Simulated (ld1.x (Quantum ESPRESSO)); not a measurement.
# A PAW potential for Tb, from input to tests

Aim: build the potential from the settings below, then test how well it stands in for the atom: other configurations, scattering, ghost states and the plane-wave cutoff that it needs.

Method: ld1.x (Quantum ESPRESSO) 7.5, PBE, scalar-relativistic.

**1. Settings**

Typed settings, in words:

```json
{"element": "terbium (Tb, Z = 65)", "type": "PAW", "frozen core": "[Kr] 4d10", "valence charge": "19", "reference configuration": "4f9 5s2 5p6 5d0 6s2 6p0", "partial waves": "5s (bound): rcut 1.90, rcutus 2.45 bohr; 6s (bound): rcut 1.90, rcutus 2.45 bohr; 5p (bound): rcut 2.10, rcutus 2.20 bohr; 6p (bound, empty): rcut 2.10, rcutus 2.20 bohr; 5d (bound, empty): rcut 3.20, rcutus 4.30 bohr; 5d channel at 0.35 Ry: rcut 3.20, rcutus 4.30 bohr; 4f (bound): rcut 0.85, rcutus 0.95 bohr; 4f channel at 0.35 Ry: rcut 0.85, rcutus 0.95 bohr", "local potential": "all-electron potential smoothed inside 0.80 bohr (lloc = -1)", "core correction": "Bessel-smoothed model core, default radius (core density twice the valence density)", "augmentation charge": "BESSEL, radius 0.80 bohr"}
```

An earlier all-electron run gives the scale for the radii.

All-electron outer shells of the reference configuration (PBE, scalar-relativistic, ld1.x):

```
shell  level (eV)  outermost node (bohr)  outermost maximum (bohr)
   4p     -280.37                   0.28                      0.53
   4d     -146.92                   0.26                      0.55
   5s      -47.48                   0.64                      1.18
   5p      -24.83                   0.69                      1.35
   6s       -3.70                   1.60                      3.54
   4f       -3.03                      –                      0.56
   5d       -1.30                   0.78                      2.12
   6p       -1.17                   1.96                      4.83
```

**2. Generating the potential**

Input file Tb.in:

```
 &input
   title='Tb', zed=65., rel=1, dft='PBE', iswitch=3,
   config='[Xe] 4f9 5d0 6s2 6p0',
   nld=4, rlderiv=4.65, eminld=-5.0, emaxld=5.0, deld=0.02
 /
 &inputp
   pseudotype=3, lpaw=.true., tm=.true., lloc=-1, rcloc=0.80,
   nlcc=.true., new_core_ps=.true.,
   which_augfun='BESSEL', rmatch_augfun=0.80,
   file_pseudopw='Tb.UPF', file_wfcaegen='ae.wfc', file_wfcncgen='nc.wfc', file_beta='beta', file_chi='chi', file_wfcusgen='us.wfc'
 /
8
5S  1  0   2.00   0.00  1.90  2.45  0.0
6S  2  0   2.00   0.00  1.90  2.45  0.0
5P  2  1   6.00   0.00  2.10  2.20  0.0
6P  3  1   0.00   0.00  2.10  2.20  0.0
5D  3  2   0.00   0.00  3.20  4.30  0.0
5D  3  2   0.00   0.35  3.20  4.30  0.0
4F  4  3   9.00   0.00  0.85  0.95  0.0
4F  4  3   0.00   0.35  0.85  0.95  0.0
 &test
   configts(1)='4f9 5s2 5p6 5d0 6s2 6p0'
 /
```

Command:

```bash
$ ld1.x < Tb.in > Tb.out
```

What the program wrote to Tb.out (without the banner and most projector matrices):

```text
     Program LD1 v.7.5
     --------------------------- All-electron run ----------------------------

     Tb
     scalar relativistic calculation

     atomic number is 65.00
     dft =PBE   lsd =0 sic =0 latt =0  beta=0.20 tr2=1.0E-14
     Exchange-correlation= PBE
                           (   1   4   3   4   0   0   0)
     mesh =1263 r(mesh) =  99.54529 a.u. xmin = -7.00 dx = 0.01250
     1 Ry =  13.60569312 eV, c = 137.03599908

     n l     nl                  e(Ry)          e(Ha)          e(eV)
     1 0     1S 1( 2.00)     -3811.8057     -1905.9029    -51862.2592
     2 0     2S 1( 2.00)      -631.8709      -315.9354     -8597.0414
     2 1     2P 1( 6.00)      -561.4285      -280.7143     -7638.6239
     3 0     3S 1( 2.00)      -140.1452       -70.0726     -1906.7726
     3 1     3P 1( 6.00)      -118.4253       -59.2126     -1611.2582
     4 0     4S 1( 2.00)       -27.7556       -13.8778      -377.6348
     4 1     4P 1( 6.00)       -20.6065       -10.3033      -280.3658
     3 2     3D 1(10.00)       -90.1443       -45.0722     -1226.4764
     5 0     5S 1( 2.00)        -3.4900        -1.7450       -47.4834
     5 1     5P 1( 6.00)        -1.8249        -0.9125       -24.8292
     4 2     4D 1(10.00)       -10.7983        -5.3992      -146.9188
     4 3     4F 1( 9.00)        -0.2226        -0.1113        -3.0293
     5 2     5D 1( 0.00)        -0.0956        -0.0478        -1.3001
     6 0     6S 1( 2.00)        -0.2723        -0.1361        -3.7045
     6 1     6P 1( 0.00)        -0.0861        -0.0431        -1.1719

     final scf error:  9.3E-15 reached in  29 iterations

     Etot =  -23417.890058 Ry,  -11708.945029 Ha, -318616.625721 eV

     Ekin =   25206.987023 Ry,   12603.493512 Ha,  342958.529995 eV
     Encl =  -57232.422066 Ry,  -28616.211033 Ha, -778686.771319 eV
     Eh   =    9119.289929 Ry,    4559.644965 Ha,  124074.260275 eV
     Exc  =    -511.744945 Ry,    -255.872472 Ha,   -6962.644673 eV

     normalization and overlap integrals

     s(1S/1S) =  1.000000  <r> =   0.0215  <r2> =    0.0006  r(max) =   0.0136
     s(2S/2S) =  1.000000  <r> =   0.0915  <r2> =    0.0099  r(max) =   0.0772
     s(2P/2P) =  1.000000  <r> =   0.0809  <r2> =    0.0080  r(max) =   0.0632
     s(3S/3S) =  1.000000  <r> =   0.2393  <r2> =    0.0655  r(max) =   0.2205
     s(3P/3P) =  1.000000  <r> =   0.2381  <r2> =    0.0657  r(max) =   0.2150
     s(4S/4S) =  1.000000  <r> =   0.5414  <r2> =    0.3309  r(max) =   0.5031
     s(4P/4P) =  1.000000  <r> =   0.5736  <r2> =    0.3743  r(max) =   0.5289
     s(3D/3D) =  1.000000  <r> =   0.2165  <r2> =    0.0551  r(max) =   0.1761
     s(5S/5S) =  1.000000  <r> =   1.3267  <r2> =    1.9829  r(max) =   1.1772
     s(5P/5P) =  1.000000  <r> =   1.5733  <r2> =    2.8232  r(max) =   1.3507
     s(4D/4D) =  1.000000  <r> =   0.6238  <r2> =    0.4517  r(max) =   0.5491
     s(4F/4F) =  1.000000  <r> =   0.9101  <r2> =    1.1651  r(max) =   0.5561
     s(5D/5D) =  1.000000  <r> =   3.4626  <r2> =   15.4701  r(max) =   2.1183
     s(6S/6S) =  1.000000  <r> =   4.1636  <r2> =   19.7612  r(max) =   3.5364
     s(6P/6P) =  1.000000  <r> =   5.9742  <r2> =   41.2636  r(max) =   4.8337

     ------------------------ End of All-electron run ------------------------

     --------------------- Generating PAW atomic setup --------------------

      Generating local potential from pseudized AE potential:
      Matching radius rcloc =   0.8000

      Local pseudo, rcloc= 0.799 Estimated cut-off energy=    38.79 Ry

      Computing core charge for nlcc:

       r > 0.79 : true rho core
      Core charge pseudized with two Bessel functions
      Integrated core pseudo-charge :  26.69
      Wfc-us  5S rcutus= 2.461  Estimated cut-off energy=     9.42 Ry
      Wfc-us  6S rcutus= 2.461  Estimated cut-off energy=    19.19 Ry
      Wfc-us  5P rcutus= 2.227  Estimated cut-off energy=    16.85 Ry
      Wfc-us  6P rcutus= 2.227  Estimated cut-off energy=    29.48 Ry
      Wfc-us  5D rcutus= 4.266  Estimated cut-off energy=     6.33 Ry
      Wfc-us  5D rcutus= 4.266  Estimated cut-off energy=    11.58 Ry
      Wfc-us  4F rcutus= 0.952  Estimated cut-off energy=   172.64 Ry
      Wfc-us  4F rcutus= 0.952  Estimated cut-off energy=   175.58 Ry

     Required augmentation: BESSEL   radius:    0.800000
     Suggested rho cutoff for augmentation: 236.18 Ry

     Estimated PAW energy = -728.466352 Ryd

     The PAW screened D coefficients
    12.94092    11.75138     0.00000     0.00000     0.00000     0.00000
     0.00000     0.00000
    11.75138     9.48038     0.00000     0.00000     0.00000     0.00000
     0.00000     0.00000
     0.00000     0.00000     3.55154     1.35457     0.00000     0.00000
     0.00000     0.00000
     0.00000     0.00000     1.35457     0.46595     0.00000     0.00000
     0.00000     0.00000
     0.00000     0.00000     0.00000     0.00000    -0.08076     0.09192
     0.00000     0.00000
     0.00000     0.00000     0.00000     0.00000     0.09192     0.01924
     0.00000     0.00000
     0.00000     0.00000     0.00000     0.00000     0.00000     0.00000
    -2.45138    -1.49495
     0.00000     0.00000     0.00000     0.00000     0.00000     0.00000
    -1.49495    -0.90894

     The PAW descreened D coefficients (US)
     3.67200   -13.84977     0.00000     0.00000     0.00000     0.00000
     0.00000     0.00000
   -13.84977   -11.60491     0.00000     0.00000     0.00000     0.00000
     0.00000     0.00000
     0.00000     0.00000    -0.44937    -2.73838     0.00000     0.00000
     0.00000     0.00000
     0.00000     0.00000    -2.73838    -1.33991     0.00000     0.00000
     0.00000     0.00000
     0.00000     0.00000     0.00000     0.00000    22.54430     2.57264
     0.00000     0.00000
     0.00000     0.00000     0.00000     0.00000     2.57264   -16.94438
     0.00000     0.00000
     0.00000     0.00000     0.00000     0.00000     0.00000     0.00000
    13.77309     8.88330
     0.00000     0.00000     0.00000     0.00000     0.00000     0.00000
     8.88330     5.72834

     ------------------- End of pseudopotential generation -------------------

     [... the all-electron block is printed once more ...]


     Computing logarithmic derivative in   4.62688
     Computing logarithmic derivative in   4.62688
     Computing the partial wave expansion
     R is outside the sphere for l=    0 j= 0.00
     R is outside the sphere for l=    0 j= 0.00
     R is outside the sphere for l=    1 j= 0.00
     R is outside the sphere for l=    1 j= 0.00
     R is outside the sphere for l=    2 j= 0.00
     R is outside the sphere for l=    2 j= 0.00
     R is outside the sphere for l=    3 j= 0.00
     R is outside the sphere for l=    3 j= 0.00

     ---------------------- Testing the pseudopotential ----------------------

     Tb
     scalar relativistic calculation

     atomic number is 65.00   valence charge is 19.00
     dft = SLA  PW   PBX  PBC   lsd =0 sic =0 latt =0  beta=0.20 tr2=1.0E-14
     mesh =1263 r(mesh) =  99.54529 xmin = -7.00 dx = 0.01250

     n l     nl             e AE (Ry)        e PS (Ry)    De AE-PS (Ry)
     4 3     4F   1( 9.00)       -0.22265       -0.22271        0.00006
     1 0     5S   1( 2.00)       -3.48997       -3.49007        0.00010
     2 1     5P   1( 6.00)       -1.82491       -1.82501        0.00010
     3 2     5D   1( 0.00)       -0.09556       -0.09553       -0.00003
     2 0     6S   1( 2.00)       -0.27228       -0.27232        0.00004
     3 1     6P   1( 0.00)       -0.08613       -0.08616        0.00003

     eps = 3.9E-15  iter = 13

     Etot =  -23417.890058 Ry,  -11708.945029 Ha, -318616.625721 eV
     Etotps =  -728.465959 Ry,    -364.232980 Ha,   -9911.284290 eV

     Ekin =     492.774787 Ry,     246.387393 Ha,    6704.542528 eV
     Encl =    -953.927509 Ry,    -476.963754 Ha,  -12978.844942 eV
     Ehrt =     244.431657 Ry,     122.215829 Ha,    3325.662116 eV
     Ecxc =    -511.744894 Ry,    -255.872447 Ha,   -6962.643991 eV
     (Ecc =    -101.687881 Ry,     -50.843940 Ha,   -1383.534101 eV)

     ---------------------- End of pseudopotential test ----------------------
```

Wall time 2.6 s (1 thread of Neoverse-V1, shared host). (Generation and the later configuration tests together.)

Partial waves on a coarse radial grid (AE all-electron, PS pseudo):

| r (bohr) | 6p AE | 6p PS | 6s AE | 6s PS |
| --- | --- | --- | --- | --- |
| 0.215 | -0.0506 | -0.0266 | 0.0800 | 0.3009 |
| 0.430 | 0.0987 | -0.0944 | -0.1501 | 0.5356 |
| 0.645 | 0.0197 | -0.1732 | 0.0202 | 0.6573 |
| 0.860 | -0.1034 | -0.2300 | 0.2032 | 0.6514 |
| 1.075 | -0.1675 | -0.2441 | 0.2447 | 0.5360 |
| 1.290 | -0.1708 | -0.2138 | 0.1785 | 0.3525 |
| 1.505 | -0.1335 | -0.1532 | 0.0602 | 0.1486 |
| 1.720 | -0.0745 | -0.0803 | -0.0711 | -0.0375 |
| 1.935 | -0.0069 | -0.0075 | -0.1939 | -0.1867 |
| 2.150 | 0.0616 | 0.0616 | -0.2987 | -0.2986 |
| 2.365 | 0.1266 | 0.1266 | -0.3827 | -0.3827 |
| 2.580 | 0.1860 | 0.1860 | -0.4466 | -0.4466 |
| 2.795 | 0.2390 | 0.2390 | -0.4927 | -0.4927 |
| 3.010 | 0.2855 | 0.2855 | -0.5236 | -0.5236 |
| 3.225 | 0.3255 | 0.3255 | -0.5418 | -0.5418 |
| 3.440 | 0.3594 | 0.3594 | -0.5495 | -0.5495 |
| 3.655 | 0.3872 | 0.3872 | -0.5485 | -0.5485 |
| 3.870 | 0.4094 | 0.4094 | -0.5404 | -0.5404 |
| 4.085 | 0.4262 | 0.4262 | -0.5264 | -0.5264 |
| 4.300 | 0.4381 | 0.4381 | -0.5080 | -0.5080 |
| 4.515 | 0.4454 | 0.4454 | -0.4862 | -0.4862 |
| 4.730 | 0.4488 | 0.4488 | -0.4619 | -0.4619 |
| 4.945 | 0.4487 | 0.4487 | -0.4362 | -0.4362 |
| 5.160 | 0.4457 | 0.4457 | -0.4097 | -0.4097 |
| 5.375 | 0.4402 | 0.4402 | -0.3830 | -0.3830 |
| 5.590 | 0.4326 | 0.4326 | -0.3566 | -0.3566 |

**3. Testing the new file in other configurations**

Input file Tb.test.in:

```
 &input
   title='Tb', zed=65., rel=1, dft='PBE', iswitch=2,
   config='[Xe] 4f9 5d0 6s2 6p0'
 /
 &test
   file_pseudo='Tb.UPF', nconf=8,
   configts(1)='4f9 5s2 5p6 5d0 6s2 6p0',
   configts(2)='4f9 5s2 5p6 5d0 6s1 6p0',
   configts(3)='4f9 5s2 5p6 5d0 6s0 6p0',
   configts(4)='4f8 5s2 5p6 5d0 6s0 6p0',
   configts(5)='4f9 5s2 5p6 5d1 6s1 6p0',
   configts(6)='4f8 5s2 5p6 5d1 6s2 6p0',
   configts(7)='4f10 5s2 5p6 5d0 6s0 6p0',
   configts(8)='4f9 5s2 5p6 5d0 6s0 6p2'
 /
```

Command:

```bash
$ ld1.x < Tb.test.in > Tb.test.out
```

Tb.test.out, the pseudopotential blocks, each with the warnings that came before it:

```text
     ---------------------- Testing the pseudopotential ----------------------

     Tb
     scalar relativistic calculation

     atomic number is 65.00   valence charge is 19.00
     dft =SLA  PW   PBX  PBC   lsd =0 sic =0 latt =0  beta=0.20 tr2=1.0E-14
     mesh =1263 r(mesh) =  99.54529 xmin = -7.00 dx = 0.01250

     n l     nl             e AE (Ry)        e PS (Ry)    De AE-PS (Ry)
     4 3     4F   1( 9.00)       -0.22265       -0.22271        0.00006
     1 0     5S   1( 2.00)       -3.48997       -3.49007        0.00010
     2 1     5P   1( 6.00)       -1.82491       -1.82501        0.00010
     3 2     5D   1( 0.00)       -0.09556       -0.09553       -0.00003
     2 0     6S   1( 2.00)       -0.27228       -0.27232        0.00004
     3 1     6P   1( 0.00)       -0.08613       -0.08616        0.00003

     eps = 3.9E-15  iter = 13

     Etot =  -23417.890058 Ry,  -11708.945029 Ha, -318616.625721 eV
     Etotps =  -728.465959 Ry,    -364.232980 Ha,   -9911.284290 eV

     Ekin =     492.774787 Ry,     246.387393 Ha,    6704.542527 eV
     Encl =    -953.927508 Ry,    -476.963754 Ha,  -12978.844941 eV
     Ehrt =     244.431657 Ry,     122.215829 Ha,    3325.662116 eV
     Ecxc =    -511.744894 Ry,    -255.872447 Ha,   -6962.643991 eV
     (Ecc =    -101.687881 Ry,     -50.843940 Ha,   -1383.534101 eV)

     ---------------------- End of pseudopotential test ----------------------

     Warning: n=3, l=2 expected 0 nodes, found 1
     ---------------------- Testing the pseudopotential ----------------------

     Tb
     scalar relativistic calculation

     atomic number is 65.00   valence charge is 19.00
     dft =SLA  PW   PBX  PBC   lsd =0 sic =0 latt =0  beta=0.20 tr2=1.0E-14
     mesh =1263 r(mesh) =  99.54529 xmin = -7.00 dx = 0.01250

     n l     nl             e AE (Ry)        e PS (Ry)    De AE-PS (Ry)
     4 3     4F   1( 9.00)       -0.68946       -0.69220        0.00275
     1 0     5S   1( 2.00)       -3.96157       -3.96534        0.00377
     2 1     5P   1( 6.00)       -2.29533       -2.29660        0.00127
     3 2     5D   1( 0.00)       -0.51132       -0.51132        0.00000
     2 0     6S   1( 1.00)       -0.64230       -0.64219       -0.00011
     3 1     6P   1( 0.00)       -0.39677       -0.39668       -0.00009

     eps = 8.6E-16  iter = 23

     Etot =  -23417.437082 Ry,  -11708.718541 Ha, -318610.462666 eV
     Etotps =  -728.012669 Ry,    -364.006334 Ha,   -9905.116960 eV
     dEtot_ae =       0.452976 Ry
     dEtot_ps =       0.453290 Ry,   Delta E=      -0.000314 Ry

     Ekin =     491.957336 Ry,     245.978668 Ha,    6693.420538 eV
     Encl =    -944.297001 Ry,    -472.148501 Ha,  -12847.815219 eV
     Ehrt =     235.783241 Ry,     117.891620 Ha,    3207.994418 eV
     Ecxc =    -511.456244 Ry,    -255.728122 Ha,   -6958.716697 eV
     (Ecc =    -101.687881 Ry,     -50.843940 Ha,   -1383.534101 eV)

     ---------------------- End of pseudopotential test ----------------------

     Warning: n=1, l=0 expected 0 nodes, found 1
     ---------------------- Testing the pseudopotential ----------------------

     Tb
     scalar relativistic calculation

     atomic number is 65.00   valence charge is 19.00
     dft =SLA  PW   PBX  PBC   lsd =0 sic =0 latt =0  beta=0.20 tr2=1.0E-14
     mesh =1263 r(mesh) =  99.54529 xmin = -7.00 dx = 0.01250

     n l     nl             e AE (Ry)        e PS (Ry)    De AE-PS (Ry)
     4 3     4F   1( 9.00)       -1.23653       -1.24335        0.00682  !
     1 0     5S   1( 2.00)       -4.51437       -4.52334        0.00897  !
     2 1     5P   1( 6.00)       -2.84375       -2.84620        0.00245
     3 2     5D   1( 0.00)       -0.99868       -0.99868        0.00000
     2 0     6S   1( 0.00)       -1.05344       -1.05126       -0.00218
     3 1     6P   1( 0.00)       -0.73916       -0.73761       -0.00155

     eps = 2.4E-15  iter = 18

     Etot =  -23416.590081 Ry,  -11708.295041 Ha, -318598.938634 eV
     Etotps =  -727.165892 Ry,    -363.582946 Ha,   -9893.595975 eV
     dEtot_ae =       1.299977 Ry
     dEtot_ps =       1.300067 Ry,   Delta E=      -0.000090 Ry

     Ekin =     490.292362 Ry,     245.146181 Ha,    6670.767420 eV
     Encl =    -932.427491 Ry,    -466.213746 Ha,  -12686.322307 eV
     Ehrt =     226.118263 Ry,     113.059132 Ha,    3076.495701 eV
     Ecxc =    -511.149026 Ry,    -255.574513 Ha,   -6954.536788 eV
     (Ecc =    -101.687881 Ry,     -50.843940 Ha,   -1383.534101 eV)

     ---------------------- End of pseudopotential test ----------------------

     ---------------------- Testing the pseudopotential ----------------------

     Tb
     scalar relativistic calculation

     atomic number is 65.00   valence charge is 19.00
     dft =SLA  PW   PBX  PBC   lsd =0 sic =0 latt =0  beta=0.20 tr2=1.0E-14
     mesh =1263 r(mesh) =  99.54529 xmin = -7.00 dx = 0.01250

     n l     nl             e AE (Ry)        e PS (Ry)    De AE-PS (Ry)
     4 3     4F   1( 8.00)       -2.51531       -2.48354       -0.03177  !
     1 0     5S   1( 2.00)       -5.62160       -5.59113       -0.03047  !
     2 1     5P   1( 6.00)       -3.87641       -3.86364       -0.01276  !
     3 2     5D   1( 0.00)       -1.82132       -1.82132        0.00000
     2 0     6S   1( 0.00)       -1.67715       -1.67658       -0.00057
     3 1     6P   1( 0.00)       -1.27135       -1.27281        0.00146

     eps = 4.9E-15  iter = 24

     Etot =  -23414.730380 Ry,  -11707.365190 Ha, -318573.636102 eV
     Etotps =  -725.320637 Ry,    -362.660318 Ha,   -9868.489997 eV
     dEtot_ae =       3.159679 Ry
     dEtot_ps =       3.145323 Ry,   Delta E=       0.014356 Ry

     Ekin =     492.051465 Ry,     246.025733 Ha,    6694.701240 eV
     Encl =    -914.620598 Ry,    -457.310299 Ha,  -12444.047174 eV
     Ehrt =     207.086579 Ry,     103.543289 Ha,    2817.556442 eV
     Ecxc =    -509.838083 Ry,    -254.919042 Ha,   -6936.700505 eV
     (Ecc =    -101.687881 Ry,     -50.843940 Ha,   -1383.534101 eV)

     ---------------------- End of pseudopotential test ----------------------
```

4 tests gave no usable energy difference (4f9 5s2 5p6 5d1 6s1 6p0; 4f8 5s2 5p6 5d1 6s2 6p0; 4f10 5s2 5p6 5d0 6s0 6p0; 4f9 5s2 5p6 5d0 6s0 6p2); the test run stopped with "negative rho".

Energies count from the reference configuration 4f9 5s2 5p6 5d0 6s2 6p0; the error is all-electron less pseudo. A star marks tests that logged a warning.

```csv
valence configuration,charge,ΔE all-electron (eV),error AE − PS (meV)
4f9 5s2 5p6 5d0 6s1 6p0 *,+1,6.163,-4.3
4f9 5s2 5p6 5d0 6s0 6p0 *,+2,17.687,-1.2
4f8 5s2 5p6 5d0 6s0 6p0,+3,42.990,+195
```

**4. Scattering by logarithmic derivatives**

Taken from the files of the generation run. The phase is arctan(r·u′/u) with u = r·R, unwrapped, with energies in Ry. A pole is an energy at which the radial function vanishes at the test radius. The pseudo phase is shifted by a multiple of π to meet the all-electron one at the reference energy. Levels narrower than the energy grid can be missing from the poles. Left out: s, p, d, where the overlap operator is not positive , so their phases aren't trusted. The last column is the largest difference on the grid between −1 and +1 Ry.

| channel | radius (bohr) | reference (Ry) | poles AE | poles PS | window around the reference with phases within 0.05 rad (Ry) | largest difference near zero (rad) |
| --- | --- | --- | --- | --- | --- | --- |
| f | 4.63 | -0.22 | -0.23, 1.43, 3.66 | -0.23, 1.43, 3.65 | the whole range | 0.000 |

Phases (rad) along the scan:

| E (Ry) | f AE | f PS |
| --- | --- | --- |
| -5.00 | 1.476 | 1.476 |
| -4.48 | 1.472 | 1.472 |
| -3.96 | 1.466 | 1.466 |
| -3.44 | 1.458 | 1.458 |
| -2.92 | 1.450 | 1.450 |
| -2.40 | 1.439 | 1.439 |
| -1.88 | 1.424 | 1.424 |
| -1.36 | 1.402 | 1.402 |
| -0.84 | 1.368 | 1.368 |
| -0.32 | 1.294 | 1.294 |
| 0.20 | -2.022 | -2.022 |
| 0.72 | -3.803 | -3.803 |
| 1.24 | -4.637 | -4.638 |
| 1.76 | -4.822 | -4.822 |
| 2.28 | -5.368 | -5.371 |
| 2.80 | -7.628 | -7.629 |
| 3.32 | -7.803 | -7.804 |
| 3.84 | -7.878 | -7.878 |
| 4.36 | -7.956 | -7.957 |
| 4.88 | -8.197 | -8.205 |

**5. Plane-wave convergence, by spherical Bessel functions**

A separate test, outside the generator: the pseudo-atom's Hamiltonian at the reference potential is diagonalised in spherical Bessel functions j_l(qr) that vanish at 20 bohr, with q² up to the cutoff.

No cutoffs are read. The overlap operator is not positive in s, p, d (lowest eigenvalue -7.059), so the test is not defined there. The ghost test is not conclusive.

**6. What came out**

```
                                                quantity                                                     value
                                                 cutoffs                                            not determined
                                            bound ghosts                                            not determined
                            largest test error (AE − PS)  +195 meV, for 4f8 5s2 5p6 5d0 6s0 6p0 (4 tests unsolved)
largest phase difference near zero energy, channels read                                                 0.000 rad
         lowest eigenvalue of the overlap (Bessel basis)                                                -7.059 (d)
```

In words: The overlap operator is not positive definite in s, p, d, so a plane-wave run would break down once the basis is large enough. By total energies transferability is poor: the largest error is 195 meV on 43.0 eV, for 4f8 5s2 5p6 5d0 6s0 6p0. The test run broke off, so later configurations gave nothing; the verdict rests on few tests. No cutoffs are read. Ghosts could not be judged. Near zero energy the phases of the channels with partial waves that could be evaluated agree within 0.001 rad.
